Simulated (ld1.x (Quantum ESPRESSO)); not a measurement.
**Potentials for Tm that differ in a few settings**

One potential is built and tested. Then a few of its settings are changed, to learn what that costs or gains.

Program: ld1.x (Quantum ESPRESSO) 7.5. Reference atom: LDA (PZ), scalar-relativistic, spherical and spin-unpolarised. All values are calculated.

## 1. The atom and the settings

Typed settings, in words:

```
element                        : thulium (Tm, Z = 69)
type                           : norm-conserving Troullier–Martins (Kleinman–Bylander form)
frozen core                    : [Kr] 4d10
valence charge                 : 23
reference configuration        : 4f13 5s2 5p6 5d0 6s2 6p0
partial waves                  : 5p (bound): rc 2.10 bohr; 5d (bound, empty): rc 2.30 bohr; 4f (bound): rc 0.80 bohr; 5s (bound): rc 1.50 bohr
occupied shells without a wave : 6s
local potential                : the s channel
core correction                : a·sin(br)/r model core inside 0.86 bohr
```

The outer shells as boxes (Hund's rule for the drawing; the calculation is spin-unpolarised):

```
[Kr] core
4d [↑↓][↑↓][↑↓][↑↓][↑↓]
4f [↑↓][↑↓][↑↓][↑↓][↑↓][↑↓][↑ ]
5s [↑↓]
5p [↑↓][↑↓][↑↓]
5d [  ][  ][  ][  ][  ]
6s [↑↓]
6p [  ][  ][  ]
```

An earlier all-electron run gives the scale for the radii.

All-electron outer shells of the reference configuration (LDA (PZ), scalar-relativistic, ld1.x):

| shell | level (eV) | outermost node (bohr) | outermost maximum (bohr) |
| --- | --- | --- | --- |
| 4p | -325.67 | 0.26 | 0.49 |
| 4d | -171.45 | 0.24 | 0.50 |
| 5s | -53.54 | 0.59 | 1.10 |
| 5p | -27.05 | 0.64 | 1.26 |
| 6s | -4.04 | 1.49 | 3.25 |
| 4f | -3.31 | – | 0.49 |
| 6p | -1.17 | 1.84 | 4.67 |
| 5d | -0.95 | 0.72 | 2.12 |

## 2. The first potential

Tm.in

```
 &input
   title='Tm', zed=69., rel=1, dft='PZ', iswitch=3,
   config='[Xe] 4f13 5d0 6s2 6p0',
   nld=4, rlderiv=2.50, eminld=-6.0, emaxld=5.0, deld=0.02
 /
 &inputp
   pseudotype=2, tm=.true., lloc=0,
   nlcc=.true., rcore=0.86,
   file_pseudopw='Tm.UPF', file_wfcaegen='ae.wfc', file_wfcncgen='nc.wfc', file_beta='beta', file_chi='chi'
 /
4
5P  2  1   6.00   0.00  2.10  2.10  0.0
5D  3  2   0.00   0.00  2.30  2.30  0.0
4F  4  3  13.00   0.00  0.80  0.80  0.0
5S  1  0   2.00   0.00  1.50  1.50  0.0
 &test
   configts(1)='4f13 5s2 5p6 5d0 6s2 6p0'
 /
```

Command:

```console
$ ld1.x < Tm.in > Tm.out
```

Output in Tm.out (without the banner and most projector matrices):

```text
     Program LD1 v.7.5
     --------------------------- All-electron run ----------------------------

     Tm
     scalar relativistic calculation

     atomic number is 69.00
     dft =PZ   lsd =0 sic =0 latt =0  beta=0.20 tr2=1.0E-14
     Exchange-correlation= PZ
                           (   1   1   0   0   0   0   0)
     mesh =1269 r(mesh) = 101.07810 a.u. xmin = -7.00 dx = 0.01250
     1 Ry =  13.60569312 eV, c = 137.03599908

     n l     nl                  e(Ry)          e(Ha)          e(eV)
     1 0     1S 1( 2.00)     -4353.9946     -2176.9973    -59239.1150
     2 0     2S 1( 2.00)      -734.6682      -367.3341     -9995.6707
     2 1     2P 1( 6.00)      -648.9077      -324.4538     -8828.8385
     3 0     3S 1( 2.00)      -165.0723       -82.5361     -2245.9226
     3 1     3P 1( 6.00)      -139.1069       -69.5535     -1892.6464
     4 0     4S 1( 2.00)       -32.4727       -16.2363      -441.8129
     4 1     4P 1( 6.00)       -23.9363       -11.9682      -325.6704
     3 2     3D 1(10.00)      -106.9955       -53.4977     -1455.7475
     5 0     5S 1( 2.00)        -3.9349        -1.9674       -53.5368
     5 1     5P 1( 6.00)        -1.9880        -0.9940       -27.0485
     4 2     4D 1(10.00)       -12.6017        -6.3009      -171.4551
     4 3     4F 1(13.00)        -0.2435        -0.1218        -3.3135
     5 2     5D 1( 0.00)        -0.0701        -0.0351        -0.9539
     6 0     6S 1( 2.00)        -0.2967        -0.1483        -4.0367
     6 1     6P 1( 0.00)        -0.0860        -0.0430        -1.1706

     final scf error:  6.3E-15 reached in  37 iterations

     Etot =  -27118.058820 Ry,  -13559.029410 Ha, -368959.986400 eV

     Ekin =   29472.304008 Ry,   14736.152004 Ha,  400991.123958 eV
     Encl =  -66672.431755 Ry,  -33336.215877 Ha, -907124.646216 eV
     Eh   =   10635.457583 Ry,    5317.728792 Ha,  144702.772098 eV
     Exc  =    -553.388657 Ry,    -276.694328 Ha,   -7529.236241 eV

     normalization and overlap integrals

     s(1S/1S) =  1.000000  <r> =   0.0200  <r2> =    0.0005  r(max) =   0.0126
     s(2S/2S) =  1.000000  <r> =   0.0849  <r2> =    0.0085  r(max) =   0.0718
     s(2P/2P) =  1.000000  <r> =   0.0754  <r2> =    0.0069  r(max) =   0.0588
     s(3S/3S) =  1.000000  <r> =   0.2212  <r2> =    0.0559  r(max) =   0.2026
     s(3P/3P) =  1.000000  <r> =   0.2205  <r2> =    0.0563  r(max) =   0.2001
     s(4S/4S) =  1.000000  <r> =   0.4981  <r2> =    0.2802  r(max) =   0.4623
     s(4P/4P) =  1.000000  <r> =   0.5287  <r2> =    0.3183  r(max) =   0.4860
     s(3D/3D) =  1.000000  <r> =   0.1999  <r2> =    0.0469  r(max) =   0.1638
     s(5S/5S) =  1.000000  <r> =   1.2297  <r2> =    1.7064  r(max) =   1.0952
     s(5P/5P) =  1.000000  <r> =   1.4752  <r2> =    2.4892  r(max) =   1.2566
     s(4D/4D) =  1.000000  <r> =   0.5719  <r2> =    0.3800  r(max) =   0.4983
     s(4F/4F) =  1.000000  <r> =   0.8109  <r2> =    0.9283  r(max) =   0.4921
     s(5D/5D) =  1.000000  <r> =   3.6100  <r2> =   17.1167  r(max) =   2.1242
     s(6S/6S) =  1.000000  <r> =   3.9151  <r2> =   17.5196  r(max) =   3.2492
     s(6P/6P) =  1.000000  <r> =   5.7423  <r2> =   38.1991  r(max) =   4.6688

     ------------------------ End of All-electron run ------------------------

     --------------------- Generating NC pseudopotential ---------------------

      Generating local pot.: lloc=0, matching radius rcloc =   1.5000

      Computing core charge for nlcc:

       r > 0.86 : true rho core
       r < 0.86 : rho core = a sin(br)/r    a=  24.70  b=   3.14

      Integrated core pseudo-charge :  10.51

      Wfc   5P  rcut= 2.098  Using Troullier-Martins method

      Wfc   5D  rcut= 2.318  Using Troullier-Martins method

      Wfc   4F  rcut= 0.791  Using Troullier-Martins method

     ------------------- End of pseudopotential generation -------------------

     [... the all-electron block is printed once more ...]


     Computing logarithmic derivative in   2.51472
     Computing logarithmic derivative in   2.51472
     Computing the partial wave expansion
       no projector for channel:   0
     R is outside the sphere for l=    1 j= 0.00
     R is outside the sphere for l=    2 j= 0.00
     R is outside the sphere for l=    3 j= 0.00

     ---------------------- Testing the pseudopotential ----------------------

     Tm
     scalar relativistic calculation

     atomic number is 69.00   valence charge is 23.00
     dft =PZ   lsd =0 sic =0 latt =0  beta=0.20 tr2=1.0E-14
     mesh =1269 r(mesh) = 101.07810 xmin = -7.00 dx = 0.01250

     n l     nl             e AE (Ry)        e PS (Ry)    De AE-PS (Ry)
     4 3     4F   1(13.00)       -0.24354       -0.24323       -0.00031
     1 0     5S   1( 2.00)       -3.93488       -3.93490        0.00002
     2 1     5P   1( 6.00)       -1.98802       -1.98803        0.00000
     3 2     5D   1( 0.00)       -0.07011       -0.07011       -0.00000
     2 0     6S   1( 2.00)       -0.29669       -0.30723        0.01054  !
     3 1     6P   1( 0.00)       -0.08604       -0.08709        0.00106

     eps = 1.1E-16  iter = 20

     Etot =  -27118.058820 Ry,  -13559.029410 Ha, -368959.986400 eV
     Etotps =  -457.122877 Ry,    -228.561438 Ha,   -6219.473578 eV

     Ekin =     594.856695 Ry,     297.428348 Ha,    8093.437646 eV
     Encl =    -865.822946 Ry,    -432.911473 Ha,  -11780.121303 eV
     Ehrt =     422.893780 Ry,     211.446890 Ha,    5753.762988 eV
     Ecxc =     -70.253709 Ry,     -35.126854 Ha,    -955.850401 eV
     (Ecc =     -18.752401 Ry,      -9.376200 Ha,    -255.139408 eV)
     Epseu=    -538.796696 Ry,    -269.398348 Ha,   -7330.702508 eV

     ---------------------- End of pseudopotential test ----------------------
```

Run time: 3.8 s. Hardware: 1 thread, shared host. (Generation and the later configuration tests together.)

All-electron and pseudo partial waves u(r) = r·R(r), from the program's wave files:

```tsv
r (bohr)	4f AE	4f PS	5d AE	5d PS
0.115	0.1583	0.0407	0.1242	0.0008
0.230	0.6355	0.4132	0.0053	0.0059
0.345	0.9953	0.9862	-0.1559	0.0192
0.460	1.1267	1.2122	-0.1904	0.0430
0.575	1.1087	1.1406	-0.1285	0.0782
0.690	1.0231	1.0246	-0.0259	0.1236
0.805	0.9153	0.9153	0.0831	0.1767
0.920	0.8069	0.8069	0.1827	0.2339
1.035	0.7067	0.7067	0.2669	0.2911
1.150	0.6175	0.6175	0.3353	0.3445
1.265	0.5399	0.5399	0.3891	0.3916
1.380	0.4729	0.4729	0.4304	0.4306
1.495	0.4153	0.4153	0.4613	0.4612
1.610	0.3658	0.3658	0.4838	0.4838
1.725	0.3233	0.3233	0.4995	0.4996
1.840	0.2866	0.2866	0.5097	0.5099
1.955	0.2549	0.2549	0.5157	0.5158
2.070	0.2275	0.2275	0.5183	0.5183
2.185	0.2036	0.2036	0.5182	0.5182
2.300	0.1828	0.1828	0.5161	0.5161
2.415	0.1645	0.1645	0.5123	0.5123
2.530	0.1485	0.1485	0.5073	0.5073
2.645	0.1344	0.1344	0.5013	0.5013
2.760	0.1219	0.1219	0.4945	0.4945
2.875	0.1109	0.1109	0.4872	0.4872
2.990	0.1010	0.1010	0.4795	0.4795
```

## 3. Transferability test

Tm.test.in

```
 &input
   title='Tm', zed=69., rel=1, dft='PZ', iswitch=2,
   config='[Xe] 4f13 5d0 6s2 6p0'
 /
 &test
   file_pseudo='Tm.UPF', nconf=10,
   configts(1)='4f13 5s2 5p6 5d0 6s2 6p0',
   configts(2)='4f13 5s2 5p6 5d0 6s1 6p0',
   configts(3)='4f13 5s2 5p6 5d0 6s0 6p0',
   configts(4)='4f12 5s2 5p6 5d0 6s0 6p0',
   configts(5)='4f13 5s2 5p6 5d0 6s0 6p1',
   configts(6)='4f14 5s2 5p6 5d0 6s0 6p0',
   configts(7)='4f13 5s2 5p6 5d0 6s0 6p2',
   configts(8)='4f11 5s2 5p6 5d0 6s0 6p0',
   configts(9)='4f13 5s2 5p6 5d0 6s2 6p0', lsdts(9)=1,
   configts(10)='4f13 5s2 5p6 5d0 6s1 6p0', lsdts(10)=1
 /
```

Command:

```console
$ ld1.x < Tm.test.in > Tm.test.out
```

Tm.test.out, the pseudopotential blocks, each with the warnings that came before it:

```text
     BEWARE! Errors in PS-KS equations
     ---------------------- Testing the pseudopotential ----------------------

     Tm
     scalar relativistic calculation

     atomic number is 69.00   valence charge is 23.00
     dft =PZ   lsd =0 sic =0 latt =0  beta=0.20 tr2=1.0E-14
     mesh =1269 r(mesh) = 101.07810 xmin = -7.00 dx = 0.01250

     n l     nl             e AE (Ry)        e PS (Ry)    De AE-PS (Ry)
     4 3     4F   1(13.00)       -0.24354       -0.24323       -0.00031
     1 0     5S   1( 2.00)       -3.93488       -3.93490        0.00002
     2 1     5P   1( 6.00)       -1.98802       -1.98803        0.00000
     3 2     5D   1( 0.00)       -0.07011       -0.07011       -0.00000
     2 0     6S   1( 2.00)       -0.29669       -0.30723        0.01054  !
     3 1     6P   1( 0.00)       -0.08604       -0.08709        0.00106

     eps = 8.7E-15  iter = 21

     Etot =  -27118.058820 Ry,  -13559.029410 Ha, -368959.986401 eV
     Etotps =  -457.122880 Ry,    -228.561440 Ha,   -6219.473618 eV

     Ekin =     594.856689 Ry,     297.428345 Ha,    8093.437564 eV
     Encl =    -865.822948 Ry,    -432.911474 Ha,  -11780.121323 eV
     Ehrt =     422.893780 Ry,     211.446890 Ha,    5753.763000 eV
     Ecxc =     -70.253709 Ry,     -35.126854 Ha,    -955.850401 eV
     (Ecc =     -18.752401 Ry,      -9.376200 Ha,    -255.139408 eV)
     Epseu=    -538.796693 Ry,    -269.398346 Ha,   -7330.702458 eV

     ---------------------- End of pseudopotential test ----------------------

     BEWARE! Errors in PS-KS equations
     ---------------------- Testing the pseudopotential ----------------------

     Tm
     [...]
     n l     nl             e AE (Ry)        e PS (Ry)    De AE-PS (Ry)
     4 3     4F   1(13.00)       -0.73918       -0.75681        0.01763  !
     1 0     5S   1( 2.00)       -4.43616       -4.45338        0.01722  !
     2 1     5P   1( 6.00)       -2.48777       -2.50438        0.01662  !
     3 2     5D   1( 0.00)       -0.50325       -0.52416        0.02090  !
     2 0     6S   1( 1.00)       -0.69437       -0.73389        0.03952  !
     3 1     6P   1( 0.00)       -0.41509       -0.44602        0.03093  !

     eps = 9.4E-15  iter = 14

     Etot =  -27117.567764 Ry,  -13558.783882 Ha, -368953.305244 eV
     Etotps =  -456.607648 Ry,    -228.303824 Ha,   -6212.463542 eV
     dEtot_ae =       0.491056 Ry
     dEtot_ps =       0.515231 Ry,   Delta E=      -0.024175 Ry

     [...]
     ---------------------- End of pseudopotential test ----------------------

     ---------------------- Testing the pseudopotential ----------------------

     Tm
     [...]
     n l     nl             e AE (Ry)        e PS (Ry)    De AE-PS (Ry)
     4 3     4F   1(13.00)       -1.31373       -1.35282        0.03909  !
     1 0     5S   1( 2.00)       -5.01873       -5.05435        0.03562  !
     2 1     5P   1( 6.00)       -3.06610       -3.10049        0.03439  !
     3 2     5D   1( 0.00)       -1.00100       -1.05626        0.05526  !
     2 0     6S   1( 0.00)       -1.10803       -1.21363        0.10560  !
     3 1     6P   1( 0.00)       -0.75108       -0.86491        0.11383  !

     eps = 3.3E-15  iter = 11

     Etot =  -27116.662772 Ry,  -13558.331386 Ha, -368940.992193 eV
     Etotps =  -455.637494 Ry,    -227.818747 Ha,   -6199.263919 eV
     dEtot_ae =       1.396049 Ry
     dEtot_ps =       1.485386 Ry,   Delta E=      -0.089337 Ry

     [...]
     ---------------------- End of pseudopotential test ----------------------

     ---------------------- Testing the pseudopotential ----------------------

     Tm
     [...]
     n l     nl             e AE (Ry)        e PS (Ry)    De AE-PS (Ry)
     4 3     4F   1(12.00)       -2.65280       -2.70677        0.05396  !
     1 0     5S   1( 2.00)       -6.18572       -6.21368        0.02796  !
     2 1     5P   1( 6.00)       -4.15370       -4.18445        0.03075  !
     3 2     5D   1( 0.00)       -1.85602       -1.89997        0.04395  !
     2 0     6S   1( 0.00)       -1.75984       -1.89364        0.13381  !
     3 1     6P   1( 0.00)       -1.30062       -1.43703        0.13641  !

     eps = 1.9E-15  iter = 15

     Etot =  -27114.695986 Ry,  -13557.347993 Ha, -368914.232704 eV
     Etotps =  -453.628482 Ry,    -226.814241 Ha,   -6171.929912 eV
     dEtot_ae =       3.362835 Ry
     dEtot_ps =       3.494398 Ry,   Delta E=      -0.131563 Ry

     [...]
     ---------------------- End of pseudopotential test ----------------------

     ---------------------- Testing the pseudopotential ----------------------

     Tm
     [...]
     n l     nl             e AE (Ry)        e PS (Ry)    De AE-PS (Ry)
     4 3     4F   1(13.00)       -0.84578       -0.86455        0.01877  !
     1 0     5S   1( 2.00)       -4.54643       -4.56327        0.01684  !
     2 1     5P   1( 6.00)       -2.59596       -2.61209        0.01613  !
     3 2     5D   1( 0.00)       -0.58338       -0.60385        0.02048  !
     2 0     6S   1( 0.00)       -0.75500       -0.79478        0.03978  !
     3 1     6P   1( 1.00)       -0.46976       -0.49112        0.02135  !

     eps = 1.3E-15  iter = 18

     Etot =  -27117.286320 Ry,  -13558.643160 Ha, -368949.476000 eV
     Etotps =  -456.311906 Ry,    -228.155953 Ha,   -6208.439756 eV
     dEtot_ae =       0.772500 Ry
     dEtot_ps =       0.810974 Ry,   Delta E=      -0.038474 Ry

     [...]
     ---------------------- End of pseudopotential test ----------------------

     BEWARE! Errors in PS-KS equations
     ---------------------- Testing the pseudopotential ----------------------

     Tm
     [...]
     n l     nl             e AE (Ry)        e PS (Ry)    De AE-PS (Ry)
     4 3     4F   1(14.00)       -0.28426       -0.32761        0.04335  !
     1 0     5S   1( 2.00)       -4.06830       -4.11783        0.04953  !
     2 1     5P   1( 6.00)       -2.16898       -2.21297        0.04399  !
     3 2     5D   1( 0.00)       -0.34151       -0.39544        0.05394  !
     2 0     6S   1( 0.00)       -0.57797       -0.64813        0.07016  !
     3 1     6P   1( 0.00)       -0.33218       -0.39814        0.06596  !

     eps = 3.8E-16  iter = 20

     Etot =  -27117.427737 Ry,  -13558.713869 Ha, -368951.400075 eV
     Etotps =  -456.439887 Ry,    -228.219943 Ha,   -6210.181028 eV
     dEtot_ae =       0.631083 Ry
     dEtot_ps =       0.682993 Ry,   Delta E=      -0.051910 Ry

     [...]
     ---------------------- End of pseudopotential test ----------------------

     BEWARE! Errors in PS-KS equations
     ---------------------- Testing the pseudopotential ----------------------

     Tm
     [...]
     n l     nl             e AE (Ry)        e PS (Ry)    De AE-PS (Ry)
     4 3     4F   1(13.00)       -0.46214       -0.46615        0.00400
     1 0     5S   1( 2.00)       -4.16097       -4.16321        0.00224
     2 1     5P   1( 6.00)       -2.21128       -2.21310        0.00181
     3 2     5D   1( 0.00)       -0.22491       -0.22785        0.00294
     2 0     6S   1( 0.00)       -0.41913       -0.43592        0.01679  !
     3 1     6P   1( 2.00)       -0.17500       -0.17146       -0.00354

     eps = 5.1E-15  iter = 14

     Etot =  -27117.604734 Ry,  -13558.802367 Ha, -368953.808238 eV
     Etotps =  -456.637653 Ry,    -228.318826 Ha,   -6212.871771 eV
     dEtot_ae =       0.454087 Ry
     dEtot_ps =       0.485227 Ry,   Delta E=      -0.031140 Ry

     [...]
     ---------------------- End of pseudopotential test ----------------------

     Warning: n=4, l=3 expected 0 nodes, found 1
     ---------------------- Testing the pseudopotential ----------------------

     Tm
     [...]
     n l     nl             e AE (Ry)        e PS (Ry)    De AE-PS (Ry)
     4 3     4F   1(11.00)       -4.19486       -4.28101        0.08616  !
     1 0     5S   1( 2.00)       -7.47644       -7.50252        0.02608  !
     2 1     5P   1( 6.00)       -5.35335       -5.38458        0.03123  !
     3 2     5D   1( 0.00)       -2.83624       -2.86367        0.02743  !
     2 0     6S   1( 0.00)       -2.49468       -2.66472        0.17004  !
     3 1     6P   1( 0.00)       -1.94089       -2.09299        0.15210  !

     eps = 6.4E-15  iter = 10

     Etot =  -27111.284170 Ry,  -13555.642085 Ha, -368867.812585 eV
     Etotps =  -450.151039 Ry,    -225.075519 Ha,   -6124.616894 eV
     dEtot_ae =       6.774650 Ry
     dEtot_ps =       6.971841 Ry,   Delta E=      -0.197190 Ry

     [...]
     ---------------------- End of pseudopotential test ----------------------

     BEWARE! Errors in PS-KS equations
     ---------------------- Testing the pseudopotential ----------------------

     Tm
     [...]
     n l     nl             e AE (Ry)        e PS (Ry)    De AE-PS (Ry)
     4 3     4F   1( 7.00)       -0.26919       -0.28275        0.01356  !
     1 0     5S   1( 1.00)       -3.94897       -3.95108        0.00211
     2 1     5P   1( 3.00)       -1.99811       -1.99950        0.00139
     3 2     5D   1( 0.00)       -0.07193       -0.07168       -0.00025
     2 0     6S   1( 1.00)       -0.29759       -0.30845        0.01087  !
     3 1     6P   1( 0.00)       -0.08634       -0.08746        0.00112
     4 3     4F   2( 6.00)       -0.21646       -0.20203       -0.01443  !
     1 0     5S   2( 1.00)       -3.92031       -3.91878       -0.00153
     2 1     5P   2( 3.00)       -1.97768       -1.97682       -0.00086
     3 2     5D   2( 0.00)       -0.06835       -0.06880        0.00046
     2 0     6S   2( 1.00)       -0.29583       -0.30614        0.01031  !
     3 1     6P   2( 0.00)       -0.08575       -0.08678        0.00104

     eps = 3.1E-15  iter = 25

     Etot =  -27118.072008 Ry,  -13559.036004 Ha, -368960.165833 eV
     Etotps =  -457.143056 Ry,    -228.571528 Ha,   -6219.748137 eV
     dEtot_ae =      -0.013188 Ry
     dEtot_ps =      -0.020177 Ry,   Delta E=       0.006989 Ry

     [...]
     ---------------------- End of pseudopotential test ----------------------

     ---------------------- Testing the pseudopotential ----------------------

     Tm
     [...]
     n l     nl             e AE (Ry)        e PS (Ry)    De AE-PS (Ry)
     4 3     4F   1( 7.00)       -0.76234       -0.79474        0.03239  !
     1 0     5S   1( 1.00)       -4.44885       -4.46866        0.01981  !
     2 1     5P   1( 3.00)       -2.49865       -2.51681        0.01816  !
     3 2     5D   1( 0.00)       -0.52035       -0.53695        0.01660  !
     2 0     6S   1( 1.00)       -0.71665       -0.74977        0.03312  !
     3 1     6P   1( 0.00)       -0.43256       -0.45746        0.02490  !
     4 3     4F   2( 6.00)       -0.70732       -0.71120        0.00388
     1 0     5S   2( 1.00)       -4.41630       -4.43247        0.01616  !
     2 1     5P   2( 3.00)       -2.46993       -2.48662        0.01669  !
     3 2     5D   2( 0.00)       -0.47437       -0.50649        0.03212  !
     2 0     6S   2( 0.00)       -0.65554       -0.71317        0.05763  !
     3 1     6P   2( 0.00)       -0.38073       -0.43113        0.05041  !

     eps = 4.6E-15  iter = 21

     Etot =  -27117.595520 Ry,  -13558.797760 Ha, -368953.682877 eV
     Etotps =  -456.637632 Ry,    -228.318816 Ha,   -6212.871496 eV
     dEtot_ae =       0.463300 Ry
     dEtot_ps =       0.485247 Ry,   Delta E=      -0.021947 Ry

     [...]
     ---------------------- End of pseudopotential test ----------------------
```


Excitation and ionisation energies from 4f13 5s2 5p6 5d0 6s2 6p0, with the error of the potential. Spin-polarised rows fill open shells by Hund's rule and count from the unpolarised reference. A star marks tests that logged a warning.

| valence configuration | charge | ΔE all-electron (eV) | error AE − PS (meV) |
| --- | --- | --- | --- |
| 4f13 5s2 5p6 5d0 6s0 6p0 | +2 | 18.994 | -1215 |
| 4f12 5s2 5p6 5d0 6s0 6p0 | +3 | 45.754 | -1790 |
| 4f13 5s2 5p6 5d0 6s0 6p1 | +1 | 10.510 | -523 |
| 4f11 5s2 5p6 5d0 6s0 6p0 * | +4 | 92.174 | -2683 |
| 4f13 5s2 5p6 5d0 6s1 6p0 (spin-polarised) | +1 | 6.304 | -299 |

[end of part 1 of 2]
